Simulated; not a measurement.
# CdSn2Te3: further runs on a relaxed guess, part 2 of 4

The task, for CdSn2Te3: compute bands, density of states and charges, tighten the relaxation, test it by its phonons and repeat the electronic structure at other levels of theory.

DFT PBE, scalar-relativistic, plane waves, PAW.

### 3 Relaxing to 0.001 eV/Å, on the response runs' mesh and smearing

Input file input.yaml:

```yaml
crystal:
  lattice:
    - [3.6818642853, 2.1257253363, 4.0497251102]
    - [-3.6818642853, 2.1257253363, 4.0497251102]
    - [0.0, -4.2514506725, 4.0497251103]
  atoms:
    - { symbol: Cd, position: [0.5, 0.5, 0.5] }
    - { symbol: Sn, position: [0.8355348099, 0.8355348099, 0.8355348099] }
    - { symbol: Sn, position: [0.1644651901, 0.1644651901, 0.1644651901] }
    - { symbol: Te, position: [0.0, 0.3363273862, 0.6636726138] }
    - { symbol: Te, position: [0.3363273862, 0.6636726138, 0.0] }
    - { symbol: Te, position: [0.6636726138, 0.0, 0.3363273862] }
basis:
  ecutwfc: 420
kpoints:
  mp_grid: { grid: [6, 6, 6] }
hamiltonian:
  xc: pbe
scf:
  occupations: { method: fermi_dirac, width: 0.15 }
output:
  forces: true
  stress: true
  eigenvalues: true
relax:
  adjacent_minimum: "off"
  f_tol: 0.001
  max_steps: 60
  cell: { stress_tol: 0.01 }
```

Started as:

```bash
$ dft run input.yaml --threads 1 --pin off --max-ram 2560MiB --backend cpu --events-out ev --progress --plain --runs-dir out
```

Output:

```text
Warning: RAYON_NUM_THREADS=1 ignored (pool sized by the plan → 1); use --threads N
band count auto-derived: 59 (N_el = 96.0; filled up to band 48; 58 by the electrons, moments and atoms)
Engine: dft, x86_64-unknown-linux-gnu
Pseudopotentials: kind: paw
Pseudopotential: Cd, paw, valence charge 20, recommended cutoff 420 eV (normal), Cd.paw
Pseudopotential: Sn, paw, valence charge 14, recommended cutoff 420 eV (normal), Sn.paw
Pseudopotential: Te, paw, valence charge 16, recommended cutoff 420 eV (normal), Te.paw
Functional definition: PBE
  parameter kappa = 0.804
  parameter beta = 0.06672455060314922
  exchange = pbe_x(kappa = kappa, mu = beta*pi^2/3)
  correlation = pbe_c(beta = beta)
Crystal: 6 atoms, lattice volume = 190.174 Å³
Basis set: ecut = 420 eV, 3733 PW (Γ), exchange–correlation on 80×80×80 points (8 copies of the dense FFT grid, shifted against one another)
Bands: 59, of which v1, the nominal top of the filled ones, is band 48 counted from 1 (47 counted from 0)
Symmetry: 6 space group operations
Space group: R32 (ITA 155), of the structure as read, at distance tolerance 5.8e-5 Å
k-points: 32 of 216 (time reversal used)
Non-local potential: Cd, projectors of the file, l = 0: 3, l = 1: 2, l = 2: 2, l = 3: 1
Non-local potential: Sn, projectors of the file, l = 0: 2, l = 1: 2, l = 2: 2, l = 3: 2
Non-local potential: Te, projectors of the file, l = 0: 2, l = 1: 2, l = 2: 2, l = 3: 2
PAW form: soft (Blöchl's): semilocal exchange-correlation on the pseudo side does not see the compensation charge
PAW one-centre angular grid: Cd, 590 points (default); XC on 64 Gauss nodes
PAW one-centre angular grid: Sn, 590 points (default); XC on 64 Gauss nodes
PAW one-centre angular grid: Te, 590 points (default); XC on 64 Gauss nodes
Initial density: superposition of atomic densities (neutral atoms: chi_scale 0, normalization atom), corrected by the library's trained network
Initial wavefunctions: pseudopotential atomic-orbital guess
Functional: x = pbe(κ = 0.804, μ = 0.2195149727645171), c = pbe(β = 0.06672455060314922)
SCF iter   1: F=—  HF=-41243.825488 eV  |F-HF|=—  |Δ(HF+E_count)|=         —  Δρ=1.96e-3  dr2=8.58e-3  ethr=1.77e-3  ⟨swp⟩=9.1  Hψ=7831  notcnv=0  defer=2
preconditioner: auto → LDOS  [metal: Δε(μ)=0.071 eV  Ē_g=9.221 eV  σ=0.150 eV  W_gap=0.12  n_scr=50 (ndim 8)  ℏωp=16.6 eV  f_vac=0.029  D(μ)=2.03/eV (n_scr^D=6)  β→1.0]
SCF iter   2: F=—  HF=-41243.828546 eV  |F-HF|=—  |Δ(HF+E_count)|=   3.06e-3  Δρ=6.77e-4  dr2=8.19e-4  ethr=8.94e-6  ⟨swp⟩=2.1  Hψ=3122  notcnv=0  defer=1
SCF iter   3: F=—  HF=-41243.828559 eV  |F-HF|=—  |Δ(HF+E_count)|=   1.20e-5  Δρ=5.44e-4  dr2=4.62e-4  ethr=8.53e-7  ⟨swp⟩=2.0  Hψ=3433  notcnv=0  defer=1
SCF iter   4: F=—  HF=-41243.828409 eV  |F-HF|=—  |Δ(HF+E_count)|=   1.50e-4  Δρ=1.32e-4  dr2=2.98e-5  ethr=4.81e-7  ⟨swp⟩=2.0  Hψ=3160  notcnv=0  defer=1
SCF iter   5: F=—  HF=-41243.828439 eV  |F-HF|=—  |Δ(HF+E_count)|=   3.00e-5  Δρ=3.51e-5  dr2=1.83e-6  ethr=3.10e-8  ⟨swp⟩=2.0  Hψ=3383  notcnv=0  defer=1
SCF iter   6: F=-41243.828438 eV  HF=-41243.828438 eV  |F-HF|=2.11e-8  |Δ(HF+E_count)|=   5.53e-7  Δρ=4.49e-6  dr2=3.62e-8  ethr=1.04e-10  ⟨swp⟩=6.9  Hψ=9939  notcnv=0
SCF 1 converged in 6 iterations: F = -41243.828438 eV  dr2 = 3.62e-8
relax step   1: F+E_penalty+E_count = -41243.82843801 eV  Δ(F+E_penalty+E_count) = +0.000e0 eV  max|allowed force component| = 7.715e-3 eV/Å  Δτ_max = 0.0000 Å  P = -0.005 GPa  Ω = 190.174 Å³  (6 SCF iters, dr2 threshold 1.00e-7 eV, accepted)
Crystal: 6 atoms, lattice volume = 190.182 Å³
Basis set: ecut = 420 eV, 3721 PW (Γ), exchange–correlation on 80×80×80 points (8 copies of the dense FFT grid, shifted against one another)
Initial density: handed on by an earlier stage of this run
Initial wavefunctions: those handed on with the density
iter 1 solved again at ethr=2.36e-8 eV; its pass at ethr=3.10e-3 eV (dr2=2.27e-5 eV) is discarded
SCF iter   1: F=—  HF=-41243.828489 eV  |F-HF|=—  |Δ(HF+E_count)|=         —  Δρ=1.07e-4  dr2=2.31e-5  ethr=2.36e-8  ⟨swp⟩=3.3  Hψ=8955  notcnv=0
preconditioner: auto → LDOS  [metal: Δε(μ)=0.076 eV  Ē_g=9.236 eV  σ=0.150 eV  W_gap=0.12  n_scr=50 (ndim 8)  ℏωp=16.6 eV  f_vac=0.031  D(μ)=2.01/eV (n_scr^D=6)  β→1.0]
SCF iter   2: F=—  HF=-41243.828548 eV  |F-HF|=—  |Δ(HF+E_count)|=   5.87e-5  Δρ=7.82e-5  dr2=1.20e-5  ethr=2.36e-8  ⟨swp⟩=2.0  Hψ=3306  notcnv=0
SCF iter   3: F=—  HF=-41243.828510 eV  |F-HF|=—  |Δ(HF+E_count)|=   3.77e-5  Δρ=1.65e-5  dr2=6.07e-7  ethr=1.25e-8  ⟨swp⟩=2.0  Hψ=3302  notcnv=0
SCF iter   4: F=—  HF=-41243.828500 eV  |F-HF|=—  |Δ(HF+E_count)|=   9.91e-6  Δρ=3.53e-6  dr2=3.73e-8  ethr=6.32e-10  ⟨swp⟩=2.0  Hψ=3326  notcnv=0
SCF iter   5: F=-41243.828500 eV  HF=-41243.828500 eV  |F-HF|=3.86e-10  |Δ(HF+E_count)|=   4.77e-9  Δρ=1.02e-6  dr2=1.86e-9  ethr=3.87e-12  ⟨swp⟩=5.0  Hψ=8375  notcnv=0
SCF 2 converged in 5 iterations: F = -41243.828500 eV  dr2 = 1.86e-9
relax step   2: F+E_penalty+E_count = -41243.82850007 eV  Δ(F+E_penalty+E_count) = -6.206e-5 eV  max|allowed force component| = 9.799e-4 eV/Å  Δτ_max = 0.0048 Å  P = +0.000 GPa  Ω = 190.182 Å³  energy of the carried Pulay correction = -1.485e-6 eV  (5 SCF iters, dr2 threshold 3.72e-9 eV, accepted)
Crystal: 6 atoms, lattice volume = 190.166 Å³
iter 1 solved again at ethr=6.87e-10 eV; its pass at ethr=3.10e-3 eV (dr2=6.60e-7 eV) is discarded
SCF iter   1: F=—  HF=-41243.828470 eV  |F-HF|=—  |Δ(HF+E_count)|=         —  Δρ=1.46e-5  dr2=4.90e-7  ethr=6.87e-10  ⟨swp⟩=3.3  Hψ=9147  notcnv=0
preconditioner: auto → LDOS  [metal: Δε(μ)=0.075 eV  Ē_g=9.236 eV  σ=0.150 eV  W_gap=0.12  n_scr=50 (ndim 8)  ℏωp=16.6 eV  f_vac=0.031  D(μ)=2.01/eV (n_scr^D=6)  β→1.0]
SCF iter   2: F=—  HF=-41243.828508 eV  |F-HF|=—  |Δ(HF+E_count)|=   3.80e-5  Δρ=8.88e-6  dr2=1.52e-7  ethr=5.10e-10  ⟨swp⟩=2.0  Hψ=3306  notcnv=0
SCF iter   3: F=—  HF=-41243.828508 eV  |F-HF|=—  |Δ(HF+E_count)|=   5.49e-8  Δρ=2.50e-6  dr2=1.21e-8  ethr=1.58e-10  ⟨swp⟩=2.0  Hψ=3303  notcnv=0
SCF iter   4: F=-41243.828508 eV  HF=-41243.828508 eV  |F-HF|=1.02e-10  |Δ(HF+E_count)|=   3.89e-9  Δρ=3.78e-7  dr2=3.29e-10  ethr=1.00e-12  ⟨swp⟩=3.8  Hψ=7617  notcnv=0
SCF 3 converged in 4 iterations: F = -41243.828508 eV  dr2 = 3.29e-10
relax step   3: F+E_penalty+E_count = -41243.82850791 eV  Δ(F+E_penalty+E_count) = -7.837e-6 eV  max|allowed force component| = 1.773e-4 eV/Å  Δτ_max = 0.0005 Å  P = -0.001 GPa  Ω = 190.166 Å³  energy of the carried Pulay correction = +1.565e-6 eV  (4 SCF iters, dr2 threshold 6.53e-10 eV, accepted)
Initial wavefunctions: pseudopotential atomic-orbital guess (no wavefunctions were taken with the density)
iter 1 solved again at ethr=1.04e-7 eV; its pass at ethr=3.10e-3 eV (dr2=9.98e-5 eV) is discarded
SCF iter   1: F=—  HF=-41243.828412 eV  |F-HF|=—  |Δ(HF+E_count)|=         —  Δρ=3.60e-5  dr2=5.11e-8  ethr=1.04e-7  ⟨swp⟩=4.0  Hψ=12924  notcnv=0
SCF iter   2: F=—  HF=-41243.828509 eV  |F-HF|=—  |Δ(HF+E_count)|=   9.70e-5  Δρ=6.26e-7  dr2=5.53e-10  ethr=5.32e-11  ⟨swp⟩=3.0  Hψ=3934  notcnv=0
SCF iter   3: F=—  HF=-41243.828509 eV  |F-HF|=—  |Δ(HF+E_count)|=  7.28e-11  Δρ=4.12e-7  dr2=4.96e-10  ethr=1.00e-12  ⟨swp⟩=2.0  Hψ=3340  notcnv=0
SCF iter   4: F=—  HF=-41243.828509 eV  |F-HF|=—  |Δ(HF+E_count)|=  2.18e-10  Δρ=1.17e-7  dr2=2.26e-11  ethr=1.00e-12  ⟨swp⟩=2.0  Hψ=2674  notcnv=0
SCF iter   5: F=—  HF=-41243.828509 eV  |F-HF|=—  |Δ(HF+E_count)|=  2.91e-11  Δρ=3.72e-8  dr2=3.73e-12  ethr=1.00e-12  ⟨swp⟩=8.7  Hψ=9864  notcnv=0
SCF iter   6: F=-41243.828509 eV  HF=-41243.828509 eV  |F-HF|=1.46e-11  |Δ(HF+E_count)|=  7.28e-12  Δρ=6.49e-9  dr2=8.54e-14  ethr=1.00e-12  ⟨swp⟩=5.5  Hψ=6758  notcnv=0
SCF 4 converged in 6 iterations: F = -41243.828509 eV  dr2 = 8.54e-14
relax step   4: F+E_penalty+E_count = -41243.82850888 eV  Δ(F+E_penalty+E_count) = -9.743e-7 eV  max|allowed force component| = 1.776e-4 eV/Å  Δτ_max = 0.0000 Å  P = -0.001 GPa  Ω = 190.166 Å³  stress off target by 2.56e-3 GPa  SCF on the basis re-selected at this cell (its energy is not comparable with the rows above)  (6 SCF iters)
basis re-selected at this cell: Δ(F+E_penalty+E_count) = -9.743e-7 eV, ΔP = -0.000 GPa vs the last step (what re-selecting the basis moved, of the pressure what is left beyond the Pulay correction that the steps carried, after the strain that the cell walked since its last selection, with what the two solves' SCF thresholds leave and, on support functions, any second-order correction that the steps lacked; it is no measure of the basis error at this ecutwfc). This SCF's stress stands 2.56e-3 GPa from its target on what of the cell is left free (relax.cell.stress_tol is 1.00e-2 GPa) and its largest allowed force component is 1.78e-4 eV/Å (relax.f_tol is 1.00e-3 eV/Å): within both
SCF converged after 6 iterations
Free energy (F): -41243.828509 eV
Harris-Foulkes:  -41243.828509 eV  (|F-HF|=1.46e-11)
Internal energy: -41243.676089 eV  (E = F + TS)
E sigma→0 (E₀):  -41243.752299 eV
Entropy (-TS):   -0.152420 eV (-25.403 meV/atom)
Fermi energy:    9.126005 eV
--- Per-component energies (eV) ---
  E_band       = -1468.284826
  E_kinetic    = 1415.108263
  E_local      = -9373.205284  (includes V_loc(G=0)·N_el)
  E_nonlocal   = -962.977188
  E_hartree    = 5280.141144
  E_xc         = -1314.493240
  E_vxc        = -725.030958  (∫ρ·V_xc dr)
  E_paw        = -26337.724813  (= ΣΔE_a)
  E_vpaw       = -2382.461445  (= ΣTr[D̂ρ^β])
  E_aug_tail   = -0.000508  (compensation charges beyond the density's cutoff)
  E_ewald      = -9950.524463
  E_smearing   = -0.152420  (= −TS)
  E_closure    = 0.000000  (closes the sum)
  Σ components = -41243.828509   (vs F -41243.828509, Δ=0.00e0)
--- Forces (eV/Å), atoms counted from 1 ---
  atom   1  Cd     0.00000000    -0.00000000     0.00000000
  atom   2  Sn     0.00000000     0.00000000     0.00002342
  atom   3  Sn     0.00000000    -0.00000000    -0.00002342
  atom   4  Te     0.00008878    -0.00015377     0.00000000
  atom   5  Te    -0.00017755    -0.00000000     0.00000000
  atom   6  Te     0.00008878     0.00015377    -0.00000000
  max |Σ_I F_I| component: 3.99e-16 eV/Å
--- Stress (GPa, compression-positive) ---
       -0.000503       0.000000       0.000000
        0.000000      -0.000503      -0.000000
        0.000000      -0.000000      -0.002557
  P = ⅓ Tr σ = -0.0012 GPa (-0.012 kbar)
--- Band table (eV; the first three rows and the last of 32) ---
  k-point 0: bands = ["-93.5370", "-54.6065", "-54.6065", "-54.5841", "-27.5591", "-27.5560", "-27.5560", "-27.5544", "-27.5538", "-27.5538", "-27.5478", "-27.5468", "-27.5468", "-27.5300", "-27.5300", "-27.5292", "-27.5288", "-27.5288", "-27.5288", "-12.5502", "-12.5502", "-12.5443", "-12.5443", "-12.5410", "-12.5410", "-12.5357", "-12.5307", "-12.5307", "-12.5163", "-3.0551", "-1.5017", "-1.5017", "0.5269", "0.5269", "0.5884", "0.6858", "0.6858", "2.3728", "3.2979", "5.4553", "5.5020", "5.5020", "6.0819", "6.0819", "6.3138", "7.2520", "7.9537", "7.9537", "8.1257", "9.6553", "9.6553", "12.1699", "12.1699", "13.0054", "13.6484", "14.1273", "15.2096", "15.2096", "15.5296"]
  k-point 1: bands = ["-93.5370", "-54.6065", "-54.6065", "-54.5841", "-27.5589", "-27.5565", "-27.5557", "-27.5543", "-27.5539", "-27.5538", "-27.5477", "-27.5469", "-27.5466", "-27.5300", "-27.5298", "-27.5295", "-27.5292", "-27.5287", "-27.5285", "-12.5509", "-12.5501", "-12.5445", "-12.5436", "-12.5414", "-12.5400", "-12.5350", "-12.5311", "-12.5303", "-12.5167", "-2.9659", "-1.6432", "-1.4572", "0.5199", "0.5296", "0.5858", "0.6505", "0.7003", "2.3181", "3.2372", "4.9874", "5.3221", "5.8178", "5.8958", "6.4794", "6.7530", "7.1128", "7.7068", "7.8267", "8.7724", "9.5055", "10.4817", "11.8760", "12.3289", "13.0608", "13.4131", "13.5916", "14.4594", "15.0150", "15.7924"]
  k-point 2: bands = ["-93.5370", "-54.6065", "-54.6065", "-54.5841", "-27.5585", "-27.5572", "-27.5555", "-27.5543", "-27.5540", "-27.5538", "-27.5476", "-27.5471", "-27.5466", "-27.5300", "-27.5298", "-27.5295", "-27.5294", "-27.5287", "-27.5283", "-12.5520", "-12.5500", "-12.5449", "-12.5425", "-12.5419", "-12.5380", "-12.5339", "-12.5322", "-12.5299", "-12.5174", "-2.7137", "-1.9337", "-1.4463", "0.5107", "0.5367", "0.5801", "0.6041", "0.7014", "2.3525", "2.9581", "4.8221", "5.0178", "5.7980", "6.0284", "6.4170", "6.8615", "7.3704", "7.6221", "8.5369", "9.5552", "10.2425", "11.2370", "11.5743", "12.1495", "12.2707", "12.6991", "13.5152", "14.0731", "14.4586", "14.6805"]
  k-point 31: bands = ["-93.5370", "-54.6065", "-54.6065", "-54.5841", "-27.5575", "-27.5575", "-27.5561", "-27.5541", "-27.5541", "-27.5539", "-27.5472", "-27.5472", "-27.5469", "-27.5300", "-27.5300", "-27.5293", "-27.5289", "-27.5289", "-27.5288", "-12.5492", "-12.5492", "-12.5450", "-12.5450", "-12.5355", "-12.5355", "-12.5333", "-12.5333", "-12.5305", "-12.5219", "-2.0579", "-1.7442", "-1.7442", "0.4628", "0.5243", "0.5243", "0.6450", "0.6450", "1.1675", "1.6323", "4.0428", "5.2244", "5.2244", "7.2201", "7.2201", "8.4635", "8.7452", "8.7461", "8.7461", "10.6785", "11.1776", "11.3819", "11.3819", "11.8955", "11.8955", "13.2144", "13.8706", "13.8706", "14.0207", "15.8842"]
--- Relaxed structure (3 steps of the walk, 3 accepted, 1 SCFs on fresh bases) ---
  F+E_penalty+E_count = -41243.82850888 eV   max|allowed force component| = 1.776e-4 eV/Å   (the final SCF, on the basis selected at the relaxed cell)
  cell:  # Å, volume = 190.1660 Å³
    - [3.6825551545679427, 2.126124209843844, 4.048029864884876]
    - [-3.6825551545679427, 2.126124209843844, 4.048029864884876]
    - [-4.029425181658417e-34, -4.252248419542493, 4.048029864961136]
  atoms:
    - { symbol: Cd, position: [0.5, 0.5, 0.5000000000000001] }
    - { symbol: Sn, position: [0.835797608271778, 0.835797608271778, 0.8357976082717782] }
    - { symbol: Sn, position: [0.16420239172822168, 0.16420239172822168, 0.16420239172822168] }
    - { symbol: Te, position: [0.0, 0.3369126138217688, 0.6630873861782312] }
    - { symbol: Te, position: [0.33691261382176874, 0.6630873861782313, 5.551115123125783e-17] }
    - { symbol: Te, position: [0.6630873861782312, -1.1102230246251565e-16, 0.3369126138217688] }
```

Run time: 2.5 min. Hardware: 1 thread of Intel Xeon at 2.70GHz, shared host; peak memory 0.61 GiB.

The steps of the relaxation:

```csv
step,E - E(step 1) (eV/cell),largest force component (eV/Å),pressure (GPa),volume (Å³)
1,0.0000,0.0077,0.00,190.17
2,-0.0001,0.0010,0.00,190.18
3,-0.0001,0.0002,0.00,190.17
4,-0.0001,0.0002,0.00,190.17
```

Step 1 is the start. Step 4 repeats the geometry before it on a plane-wave basis chosen anew for that cell, so its energy need not be comparable with the rows above.

Lengths and angles in the start's conventional setting:

|  | before | after | change |
| --- | --- | --- | --- |
| a (Å) | 7.364 | 7.365 | 0.0 % |
| b (Å) | 7.364 | 7.365 | 0.0 % |
| c (Å) | 12.149 | 12.144 | 0.0 % |
| volume (Å³/atom) | 31.70 | 31.69 | 0.0 % |
| shortest distance (Å) | 3.174 | 3.172 | -0.1 % |
| space group (0.01 Å) | R32 | R32 | same |

The run keeps the 6 symmetry operations of the start, so it could not have lowered the symmetry.

### 4 The same system, input altered

Input file input.yaml:

```yaml
crystal:
  lattice:
    - [3.6825551546, 2.1261242098, 4.0480298649]
    - [-3.6825551546, 2.1261242098, 4.0480298649]
    - [0.0, -4.2522484195, 4.048029865]
  atoms:
    - { symbol: Cd, position: [0.5, 0.5, 0.5] }
    - { symbol: Sn, position: [0.8357976083, 0.8357976083, 0.8357976083] }
    - { symbol: Sn, position: [0.1642023917, 0.1642023917, 0.1642023917] }
    - { symbol: Te, position: [0.0, 0.3369126138, 0.6630873862] }
    - { symbol: Te, position: [0.3369126138, 0.6630873862, 0.0] }
    - { symbol: Te, position: [0.6630873862, 0.0, 0.3369126138] }
basis:
  ecutwfc: 420
kpoints:
  mp_grid: { grid: [0, 6, 6] }
hamiltonian:
  xc: pbe
scf:
  occupations: { method: fermi_dirac, width: 0.15 }
  max_iter: 60
output:
  forces: true
  eigenvalues: true
  stress: true
```

Started as:

```bash
$ dft run input.yaml --threads 1 --pin off --max-ram 2560MiB --backend cpu --events-out ev --progress --plain --runs-dir out
```

Output:

```text
Error: invalid value for `kpoints.mp_grid.grid`: each dimension must be in 1..=255
```

Wall time 0.12 s (1 thread of Intel Xeon at 2.70GHz, shared host); peak memory 0.086 GiB.

### 5 What went wrong

The program refused the input before any cycle. The line that matters: «invalid value for `kpoints.mp_grid.grid`: each dimension must be in 1..=255»

In the input, kpoints.mp_grid.grid is [0, 6, 6]. The k-point mesh is ill-defined.

Fix: set kpoints.mp_grid.grid to [6, 6, 6].

(Part 2 of 4 ends here.)
